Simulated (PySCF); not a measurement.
# CSeO (carbonyl selenide) at 4 levels

We compute a comparison of 4 runs (HF/STO-3G, r2SCAN/def2-TZVP, wB97M-V/def2-TZVP, CCSD(T)/def2-TZVP) of CSeO (carbonyl selenide). The job is set up through a Python script.

Program for the calculation: PySCF 2.14.0.

2 further runs of the same task are left out: 2 set aside as unsound or not needed.

## Step 1: The molecule

The species is CSeO (3 atoms), meant as a singlet with charge 0. SMILES: `O=C=[Se]`. The shape is that of a PBE0-D4/def2-TZVP optimisation.

Bond lengths: O1–C2 1.149 Å, C2–Se3 1.707 Å. Angles: O1–C2–Se3 180.0°.

## Step 2: The energy at HF/STO-3G (run 1)

Input file calc.py:

```python
from pyscf import gto

system = gto.M(
    atom='''
O     -0.819960     0.994920    -0.346520
C     -0.114120     0.138480    -0.048230
Se     0.934090    -1.133390     0.394750
''',
    spin=0,
    max_memory=1860,
    basis='sto-3g',
    verbose=3,
    charge=0,
)

mf = system.RHF()
mf.conv_tol = 1e-10
mf.kernel()
if not mf.converged:
    mf = mf.newton().run(mf.mo_coeff, mf.mo_occ)

etot = mf.e_tot
print('E = %.10f Eh' % etot)
```

Launch:

```bash
$ OMP_NUM_THREADS=1 python calc.py
```

Standard output:

```text
converged SCF energy = -2484.79242194854
E = -2484.7924219485 Eh
```

Wall time 0.91 s (1 thread of Arm Neoverse V1, shared host); peak memory 0.12 GiB.

## Step 3: A single-point energy at r2SCAN/def2-TZVP (run 2)

Input file calc.py:

```python
from pyscf import gto, dft

mol = gto.M(
    atom=[
    ('O', (-0.819960, 0.994920, -0.346520)),
    ('C', (-0.114120, 0.138480, -0.048230)),
    ('Se', (0.934090, -1.133390, 0.394750)),
],
    verbose=3,
    charge=0,
    spin=0,
    max_memory=1860,
    basis='def2-tzvp',
)

mf = dft.RKS(mol)
mf.xc = 'r2scan'
mf.grids.level = 5
mf.conv_tol = 1e-10
mf.kernel()
if not mf.converged:
    mf = mf.newton().run(mf.mo_coeff, mf.mo_occ)

energy = mf.e_tot
print('Final energy', energy)
```

Launch:

```bash
$ OMP_NUM_THREADS=1 python calc.py
```

Standard output:

```text
converged SCF energy = -2514.87825515547
Final energy -2514.878255155468
```

It took 29 s on 1 thread of Arm Neoverse V1, shared host; peak memory 0.6 GiB.

## Step 4: A single-point energy at wB97M-V/def2-TZVP (run 3)

Input file calc.py:

```python
from pyscf import gto, dft

mol = gto.M(
    atom='''
O       -0.819960       0.994920      -0.346520
C       -0.114120       0.138480      -0.048230
Se       0.934090      -1.133390       0.394750
''',
    max_memory=1860,
    basis='def2-tzvp',
    verbose=4,
)

mf = dft.RKS(mol, xc='wb97m-v')
mf.grids.level = 5
mf.nlcgrids.level = 1
mf.conv_tol = 1e-10
mf.kernel()
if not mf.converged:
    mf = mf.newton().run(mf.mo_coeff, mf.mo_occ)

energy = mf.e_tot
print('E(%s) = %.9f' % ('WB97M-V', energy))
```

Launch:

```bash
$ OMP_NUM_THREADS=1 python calc.py
```

Standard output:

```text
PySCF version 2.14.0

[INPUT] num. atoms = 3
[INPUT] num. electrons = 48
[INPUT] charge = 0
[INPUT] spin (= nelec alpha-beta = 2S) = 0
[INPUT] symmetry False subgroup None
[INPUT] Mole.unit = angstrom
[INPUT] Symbol           X                Y                Z      unit          X                Y                Z       unit  Magmom
[INPUT]  1 O     -0.819960000000   0.994920000000  -0.346520000000 AA   -1.549499833098   1.880126315852  -0.654827896684 Bohr   0.0
[INPUT]  2 C     -0.114120000000   0.138480000000  -0.048230000000 AA   -0.215655545335   0.261689273730  -0.091141490988 Bohr   0.0
[INPUT]  3 Se     0.934090000000  -1.133390000000   0.394750000000 AA    1.765174275695  -2.141796692321   0.745969387672 Bohr   0.0

[... 72 lines left out ...]
converged SCF energy = -2514.77955582187
E(WB97M-V) = -2514.779555822
```

Wall time 59 s (1 thread of Arm Neoverse V1, shared host); peak memory 0.6 GiB.

## Step 5: A single-point energy at CCSD(T)/def2-TZVP (run 4)

Input file job.py:

```python
from pyscf import gto, scf, cc

system = gto.M(
    atom=[
    ('O', (-0.819960, 0.994920, -0.346520)),
    ('C', (-0.114120, 0.138480, -0.048230)),
    ('Se', (0.934090, -1.133390, 0.394750)),
],
    verbose=3,
    max_memory=1860,
    spin=0,
    basis='def2-tzvp',
)

hf = scf.RHF(system)
hf.conv_tol = 1e-10
hf.kernel()
if not hf.converged:
    hf = hf.newton().run(hf.mo_coeff, hf.mo_occ)

mycc = cc.CCSD(hf, frozen=11)
mycc.kernel()
e_t = mycc.ccsd_t()
e_final = mycc.e_tot + e_t
print('E = %.10f Eh' % e_final)
```

Launch:

```bash
$ OMP_NUM_THREADS=1 python job.py
```

Standard output:

```text
converged SCF energy = -2512.63223885764
E(CCSD) = -2513.265810724654  E_corr = -0.6335718670163961
CCSD(T) correction = -0.0326662288646159
E = -2513.2984769535 Eh
```

Run time: 98 s. Hardware: 1 thread of Arm Neoverse V1, shared host; peak memory 0.79 GiB.

## Step 6: Overview of the runs

```
run              level  integration grid  nlc grid   energy (Eh)  dipole moment (D) of the reference  HOMO energy (eV)  LUMO energy (eV)  wall time
  1          HF/STO-3G                 –         –  -2484.792422                                1.05             -7.51              6.67     0.91 s
  2   r2SCAN/def2-TZVP                 5         –  -2514.878255                                0.71             -7.23             -1.77       29 s
  3  wB97M-V/def2-TZVP                 5         1  -2514.779556                                0.61            -10.12              1.18       59 s
  4  CCSD(T)/def2-TZVP                 –         –  -2513.298477                                0.55            -10.54              2.74       98 s
```

## Step 7: Results

| quantity | value |
| --- | --- |
| run 4: total energy | -2513.29848 Eh |
| run 4: dipole moment (Hartree–Fock density) | 0.55 D |
| run 4: HOMO energy (Hartree–Fock orbitals) | -10.54 eV |
| run 4: LUMO energy (Hartree–Fock orbitals) | 2.74 eV |
| run 4: HOMO–LUMO gap (Hartree–Fock orbitals) | 13.28 eV |
| run 4: correlation energy (11 core orbitals frozen) | -666.2 mEh |
| run 4: (T) correction | -32.67 mEh |
| run 4: T1 diagnostic | 0.016 |

What this shows: Over runs 1, 2, 3 the dipole moment (its size) runs from 0.61 D (wB97M-V/def2-TZVP) to 1.05 D (HF/STO-3G). The two ends differ in method and basis. The two dipoles point in opposite directions. Over runs 1, 2, 3 the HOMO–LUMO gap runs from 5.47 eV (r2SCAN/def2-TZVP) to 14.17 eV (HF/STO-3G). Totals of different functionals can't be ranked against each other. In run 1 the basis is minimal, so the values are rough. All runs together took 3.1 min, the longest 98 s.
